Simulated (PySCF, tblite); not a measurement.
**C4H12GeOSi: geometry, infrared bands and NMR shifts**

Aim: predict the infrared bands and NMR shifts of C4H12GeOSi (`C=C(C[CH2][GeH3])O[SiH3]`).

The runs use tblite 0.8.0 and PySCF 2.14.0, with density-fitted response routines of our own; the level of theory stands in each step. All values are computed, except where a source is named. Atoms count from 0, in the outputs and in this text.

### 1 The molecule as given

19 atoms, charge 0, multiplicity 1; geometry from: force field or distance geometry start.

Bonds of the start (Å): C0–C1 1.32, C1–C2 1.50, C2–C3 1.49, C3–Ge4 1.93, C1–O5 1.39, O5–Si6 1.73, C0–H7 1.10, C0–H8 1.10, C2–H9 1.13, C2–H10 1.11, C3–H11 1.10, C3–H12 1.12, Ge4–H13 1.57, Ge4–H14 1.57, Ge4–H15 1.53, Si6–H16 1.46, Si6–H17 1.48, Si6–H18 1.46.

### 2 Relaxing the molecule with GFN2-xTB

What the job is given:

```
{"job": {"kind": "relax", "xc": "GFN2-xTB", "basis": "xTB"}, "charge": 0, "multiplicity": 1}
C     -1.469600     1.388600    -0.748300
C     -0.555000     0.603100    -0.210100
C      0.780300     1.211000     0.096400
C      1.918600     0.573800    -0.633300
Ge     2.188600    -1.291400    -0.235500
O     -0.856800    -0.729000     0.060000
Si    -2.504400    -1.204500     0.305600
H     -1.225200     2.442900    -0.947500
H     -2.468400     0.988800    -0.985200
H      0.729900     2.273800    -0.285300
H      0.937600     1.301700     1.188000
H      1.723300     0.666200    -1.712000
H      2.835200     1.129200    -0.313800
H      3.582200    -1.528000     0.444800
H      2.296200    -2.054900    -1.601900
H      1.066700    -1.967800     0.558700
H     -2.664800    -2.309600     1.246900
H     -3.204900     0.004800     0.801900
H     -3.119500    -1.489300    -0.991400
```

Run with:

```console
$ OMP_NUM_THREADS=1 python probes_run.py task.json out
```

This one command runs all jobs of the session in turn.

The log of the run:

```text
step      E/eV     max force
  0    -609.48115    1.833
  1    -609.65946    0.975
  2    -609.76921    0.889
  3    -609.82048    0.710
  4    -609.88167    0.606
  5    -609.93139    0.452
  6    -609.97749    0.645
  7    -610.02099    0.564
  8    -610.05796    0.476
  9    -610.09215    0.508
 10    -610.12062    0.427
 11    -610.14446    0.415
 12    -610.16820    0.396
 13    -610.18972    0.379
 14    -610.20599    0.337
 15    -610.21799    0.251
 16    -610.22778    0.231
 17    -610.23641    0.245
 18    -610.24323    0.172
 19    -610.24887    0.182
 20    -610.25474    0.242
 21    -610.26022    0.197
 22    -610.26429    0.165
 23    -610.26738    0.166
 24    -610.27036    0.155
 25    -610.27355    0.167
 26    -610.27649    0.124
 27    -610.27899    0.130
 28    -610.28155    0.119
 29    -610.28455    0.170
 30    -610.28762    0.145
 31    -610.29016    0.116
 32    -610.29205    0.112
 33    -610.29358    0.098
 34    -610.29499    0.098
 35    -610.29616    0.071
 36    -610.29702    0.061
 37    -610.29765    0.068
 38    -610.29818    0.055
 39    -610.29868    0.057
 40    -610.29916    0.056
 41    -610.29965    0.051
 42    -610.30014    0.050
 43    -610.30065    0.049
 44    -610.30121    0.071
 45    -610.30186    0.079
 46    -610.30256    0.059
 47    -610.30322    0.056
 48    -610.30381    0.057
 49    -610.30445    0.074
 50    -610.30527    0.087
 51    -610.30623    0.083
 52    -610.30723    0.074
 53    -610.30832    0.086
 54    -610.30982    0.097
 55    -610.31210    0.130
 56    -610.31509    0.155
 57    -610.31854    0.168
 58    -610.32271    0.165
 59    -610.32849    0.167
 60    -610.33796    0.263
 61    -610.35064    0.348
 62    -610.35005    0.355
 63    -610.37114    0.248
 64    -610.37985    0.214
 65    -610.39066    0.214
 66    -610.39905    0.200
 67    -610.41280    0.247
 68    -610.42400    0.230
 69    -610.43221    0.207
 70    -610.43429    0.186
 71    -610.44100    0.162
 72    -610.44442    0.153
 73    -610.45010    0.131
 74    -610.45237    0.101
 75    -610.45458    0.085
 76    -610.45562    0.063
 77    -610.45632    0.050
 78    -610.45681    0.046
 79    -610.45734    0.058
 80    -610.45781    0.050
 81    -610.45818    0.044
 82    -610.45843    0.032
 83    -610.45860    0.025
 84    -610.45877    0.025
 85    -610.45894    0.032
 86    -610.45912    0.037
 87    -610.45929    0.027
 88    -610.45943    0.022
 89    -610.45954    0.022
 90    -610.45964    0.025
 91    -610.45974    0.028
 92    -610.45986    0.025
 93    -610.45996    0.020
 94    -610.46002    0.016
 95    -610.46006    0.014
 96    -610.46010    0.015
 97    -610.46016    0.022
 98    -610.46023    0.028
 99    -610.46029    0.023
100    -610.46033    0.011
101    -610.46036    0.009
```

Hardware: 1 thread of Arm Neoverse V1, shared host.

Relaxation path: (not every step is listed)

```
step  energy from step 0 (eV)  largest force (eV/Å)
   0                   0.0000                1.8325
   1                  -0.1783                0.9755
   2                  -0.2881                0.8890
   3                  -0.3393                0.7096
   4                  -0.4005                0.6061
   5                  -0.4502                0.4520
   6                  -0.4963                0.6451
   7                  -0.5398                0.5641
   8                  -0.5768                0.4756
  16                  -0.7466                0.2307
  24                  -0.7892                0.1551
  32                  -0.8109                0.1123
  40                  -0.8180                0.0560
  48                  -0.8227                0.0570
  56                  -0.8339                0.1553
  64                  -0.8987                0.2138
  72                  -0.9633                0.1535
  80                  -0.9767                0.0501
  88                  -0.9783                0.0217
  96                  -0.9790                0.0154
  97                  -0.9790                0.0218
  98                  -0.9791                0.0279
  99                  -0.9791                0.0229
 100                  -0.9792                0.0108
 101                  -0.9792                0.0092
```

Close pairs (by a distance rule), those that changed most:

| bond | before (Å) | after (Å) | change (Å) |
| --- | --- | --- | --- |
| O5–Si6 | 1.732 | 1.637 | -0.096 |
| Ge4–H14 | 1.569 | 1.491 | -0.077 |
| Ge4–H13 | 1.569 | 1.509 | -0.060 |
| C3–Ge4 | 1.926 | 1.979 | +0.053 |
| Ge4–H15 | 1.532 | 1.493 | -0.039 |
| C2–H9 | 1.130 | 1.092 | -0.039 |
| C1–O5 | 1.392 | 1.356 | -0.036 |
| C2–C3 | 1.495 | 1.526 | +0.031 |

The end geometry stands in the next job.

### 3 Vibrational analysis with GFN2-xTB

What the job is given:

```
{"job": {"kind": "ir", "xc": "GFN2-xTB", "basis": "xTB"}, "charge": 0, "multiplicity": 1}
C     -1.532976     1.615879    -0.858827
C     -0.609213     0.873292    -0.268839
C      0.756718     1.371766     0.099772
C      1.847666     0.541077    -0.569103
Ge     1.809531    -1.369678    -0.055505
O     -0.780345    -0.429767     0.066630
Si    -2.146859    -1.329221     0.110029
H     -1.335955     2.641525    -1.108834
H     -2.502964     1.225185    -1.109864
H      0.847096     2.424071    -0.176212
H      0.865934     1.288897     1.185767
H      1.764143     0.631584    -1.653719
H      2.819914     0.952489    -0.289271
H      3.214385    -1.904680    -0.187058
H      0.973570    -2.245636    -0.926342
H      1.429725    -1.565640     1.374862
H     -1.617332    -2.550864     0.693415
H     -3.130576    -0.646637     0.952377
H     -2.682265    -1.514391    -1.241246
```

The log of the run:

```text
mode    cm-1     km/mol
  1      37.8      0.35
  2      82.7      0.68
  3      91.4      3.31
  4     155.7      0.08
  5     175.2      2.65
  6     181.5      9.21
  7     238.8      1.65
  8     249.1      0.36
  9     389.6      9.18
 10     452.1      7.74
 11     478.0     44.08
 12     522.7     56.41
 13     566.8     38.59
 14     596.3     22.37
 15     608.5     46.71
 16     624.1     71.54
 17     707.6      5.47
 18     751.4    110.41
 19     755.4    191.72
 20     769.4    123.08
 21     785.3     98.76
 22     797.3    394.69
 23     810.0    387.20
 24     843.2     39.45
 25     863.6    124.35
 26     897.9    146.04
 27     916.1     23.90
 28     946.5      8.69
 29    1017.5     88.53
 30    1063.9     32.23
 31    1118.2      7.89
 32    1166.6     44.88
 33    1259.5    138.00
 34    1267.3      2.18
 35    1318.4     19.27
 36    1400.8      3.11
 37    1459.2      0.96
 38    1470.4      2.36
 39    1716.1    122.65
 40    1939.9    331.41
 41    2040.2    439.89
 42    2088.5    438.06
 43    2233.6    371.15
 44    2256.5    179.28
 45    2344.8    213.40
 46    2937.4     18.72
 47    2950.2     65.50
 48    2965.3     33.58
 49    2978.3     54.98
 50    3120.1     16.99
 51    3157.6     34.19
```

The strongest bands and the atoms that carry them (share of the mass-weighted mode):

```
cm⁻¹  km/mol                         atoms
 755   191.7   H16 34 %, O5 16 %, H17 13 %
 797   394.7  H18 40 %, H17 27 %, H16 10 %
 810   387.2  H17 35 %, H18 34 %, H16 20 %
1940   331.4                      H13 82 %
2040   439.9  H15 47 %, H14 35 %, H13 16 %
2088   438.1            H14 56 %, H15 43 %
2234   371.1            H18 76 %, H17 20 %
2345   213.4                      H16 97 %
```

### 4 Shielding tensors: PBE0/pcSseg-1

The job, as its differences from that of step 3:

```diff
@@ -1,2 +1,2 @@
-{"job": {"kind": "ir", "xc": "GFN2-xTB", "basis": "xTB"}, "charge": 0, "multiplicity": 1}
+{"job": {"kind": "nmr", "xc": "PBE0", "basis": "pcSseg-1"}, "charge": 0, "multiplicity": 1}
 C     -1.532976     1.615879    -0.858827
```

Level: GIAO PBE0/pcSseg-1 NMR shielding, non-relativistic, gas phase.

The log of the run:

```text
coarse grid: 69392 points
cycle   1  E = -2600.3169253259  dE =  4.925e-02  |g| = 1.046e+00  |ddm| = 3.943e+00
cycle   2  E = -2600.2265180336  dE =  9.041e-02  |g| = 1.217e+00  |ddm| = 1.347e+00
cycle   3  E = -2600.4258475594  dE = -1.993e-01  |g| = 2.120e-01  |ddm| = 9.447e-01
cycle   4  E = -2600.4328892050  dE = -7.042e-03  |g| = 7.674e-02  |ddm| = 1.898e-01
cycle   5  E = -2600.4338853624  dE = -9.962e-04  |g| = 1.918e-02  |ddm| = 7.164e-02
cycle   6  E = -2600.4339728216  dE = -8.746e-05  |g| = 5.193e-03  |ddm| = 1.865e-02
cycle   7  E = -2600.4339780746  dE = -5.253e-06  |g| = 8.256e-04  |ddm| = 4.525e-03
final grid: 145472 points
cycle   8  E = -2600.4340016070  dE =  1.490e-08  |g| = 1.059e-03  |ddm| = 2.663e-03
cycle   9  E = -2600.4340013319  dE =  2.751e-07  |g| = 1.523e-03  |ddm| = 2.050e-03
cycle  10  E = -2600.4340018664  dE = -5.345e-07  |g| = 1.242e-04  |ddm| = 1.218e-03
cycle  11  E = -2600.4340018699  dE = -3.543e-09  |g| = 3.893e-05  |ddm| = 1.403e-04
cycle  12  E = -2600.4340018702  dE = -3.074e-10  |g| = 6.435e-06  |ddm| = 3.242e-05
converged SCF energy = -2600.4340018702

GIAO shielding tensors (ppm)
atom      isotropic    diamagn.    paramagn.     s11        s22        s33       span
  0 C       96.489     256.846    -160.357      9.104    124.929    155.434    146.330
  1 C       15.785     252.123    -236.338   -101.193     48.293    100.255    201.448
  2 C      148.294     247.682     -99.388    136.486    147.536    160.861     24.375
  3 C      175.210     250.546     -75.337    166.248    169.071    190.311     24.063
  4 Ge    1550.266    2754.754   -1204.488   1475.339   1502.058   1673.402    198.062
  5 O      224.957     404.832    -179.875    130.462    224.145    320.264    189.802
  6 Si     394.263     881.657    -487.393    355.154    366.399    461.237    106.084
  7 H       27.344      31.497      -4.152     24.924     25.767     31.341      6.417
  8 H       27.671      32.223      -4.553     24.832     25.030     33.149      8.317
  9 H       29.188      31.297      -2.109     24.086     28.303     35.174     11.089
 10 H       29.417      31.193      -1.776     26.128     27.825     34.299      8.172
 11 H       30.702      30.812      -0.111     26.162     28.740     37.204     11.042
 12 H       30.520      29.823       0.697     24.392     28.834     38.334     13.942
 13 H       28.096      28.948      -0.852     20.865     22.591     40.833     19.968
 14 H       28.056      30.588      -2.531     20.956     24.776     38.437     17.481
 15 H       28.043      30.302      -2.259     21.641     24.385     38.102     16.460
 16 H       26.804      30.429      -3.625     22.444     26.834     31.133      8.690
 17 H       26.868      29.931      -3.063     23.660     24.814     32.131      8.471
 18 H       26.757      30.260      -3.503     23.722     24.601     31.948      8.226
```

Run time: 49 s. Hardware: 1 thread of Arm Neoverse V1, shared host; peak memory 1 GiB.

The references, computed at this level on geometries of the same kind, shield at (ppm): 1H TMS 31.72, 13C TMS 186.9, 29Si TMS 349.2, 17O H2O 336.1, 73Ge GeMe4 1331. Their shielding less the atom's gives the shift. The references are single molecules in the gas phase, so shifts against H2O, NH3, PH3, H3PO4 or CFCl3 are not on the usual liquid scales and can be off by tens of ppm. Atoms listed in one row are averaged.

| atoms | environment | σ (ppm) | δ (ppm) |
| --- | --- | --- | --- |
| C1 | alkene carbon bearing oxygen | 15.8 | 171.1 |
| C0 | β carbon of an enol-ether or enamine type C=C | 96.5 | 90.4 |
| C2 | allylic sp3 CH2 | 148.3 | 38.6 |
| C3 | sp3 CH2 bonded to Ge | 175.2 | 11.7 |
| H16, H17, H18 | hydrogen on a silicon bonded to O | 26.81 | 4.91 |
| H7 | hydrogen on a β carbon of an enol-ether or enamine type C=C | 27.34 | 4.37 |
| H8 | hydrogen on a β carbon of an enol-ether or enamine type C=C | 27.67 | 4.05 |
| H13, H14, H15 | hydrogen on a germanium bonded to C | 28.07 | 3.65 |
| H9, H10 | hydrogen on an allylic sp3 CH2 | 29.30 | 2.41 |
| H11, H12 | hydrogen on an sp3 CH2 bonded to Ge | 30.61 | 1.11 |
| Ge4 | germanium bonded to C, 3 H | 1550 | -219 |
| O5 | oxygen bonded to C, Si | 225.0 | 111.1 |
| Si6 | silicon bonded to O, 3 H | 394.3 | -45.1 |

The run also stored atomic charges by several schemes (e):

```
atoms  Mulliken    IAO  Hirshfeld  ESP fit
   C0     -0.18  -0.42      -0.15    -0.69
   C1      0.09   0.22       0.09     0.24
   C2     -0.14  -0.26      -0.07    -0.08
   C3     -0.49  -0.49      -0.15    -0.10
  Ge4      0.27   0.48       0.28     0.28
   O5     -0.65  -0.58      -0.16    -0.26
  Si6      0.68   0.86       0.39     0.52
```

Mayer bond orders: C0–C1 1.92, C1–C2 1.01, C2–C3 1.03, C3–Ge4 0.92, C1–O5 0.93, O5–Si6 0.87.

### 5 What came out

| quantity | value |
| --- | --- |
| strongest single infrared mode (GFN2-xTB) | 2040 cm⁻¹, 440 km/mol |
| zero-point energy (GFN2-xTB) | 86.6 kcal/mol |
| 13C shifts against TMS (PBE0/pcSseg-1) | 171.1, 90.4, 38.6, 11.7 ppm |
| 1H shifts against TMS (PBE0/pcSseg-1, means over atoms taken as alike) | 4.91, 4.37, 4.05, 3.65, 2.41, 1.11 ppm |
| 73Ge shifts against GeMe4 (PBE0/pcSseg-1) | -219 ppm |
| 17O shifts against H2O (PBE0/pcSseg-1) | 111.1 ppm |
| 29Si shifts against TMS (PBE0/pcSseg-1) | -45.1 ppm |

Over 101 steps the energy fell by 0.979 eV; of the close pairs, O5–Si6 changed most, 1.732 to 1.637 Å. No mode is imaginary among the 51: a minimum at this level. The strongest single mode, at 2040 cm⁻¹, moves mainly H15 and H14. Unscaled tight-binding wavenumbers are off by several per cent, some by more. Its intensities can rank the bands wrongly. The most deshielded carbon is C1 (alkene carbon bearing oxygen), at 171.1 ppm: an sp2 carbon further deshielded by the attached heteroatom. Spin-orbit coupling is left out, which matters for shieldings and couplings at and beside the heavy atoms.
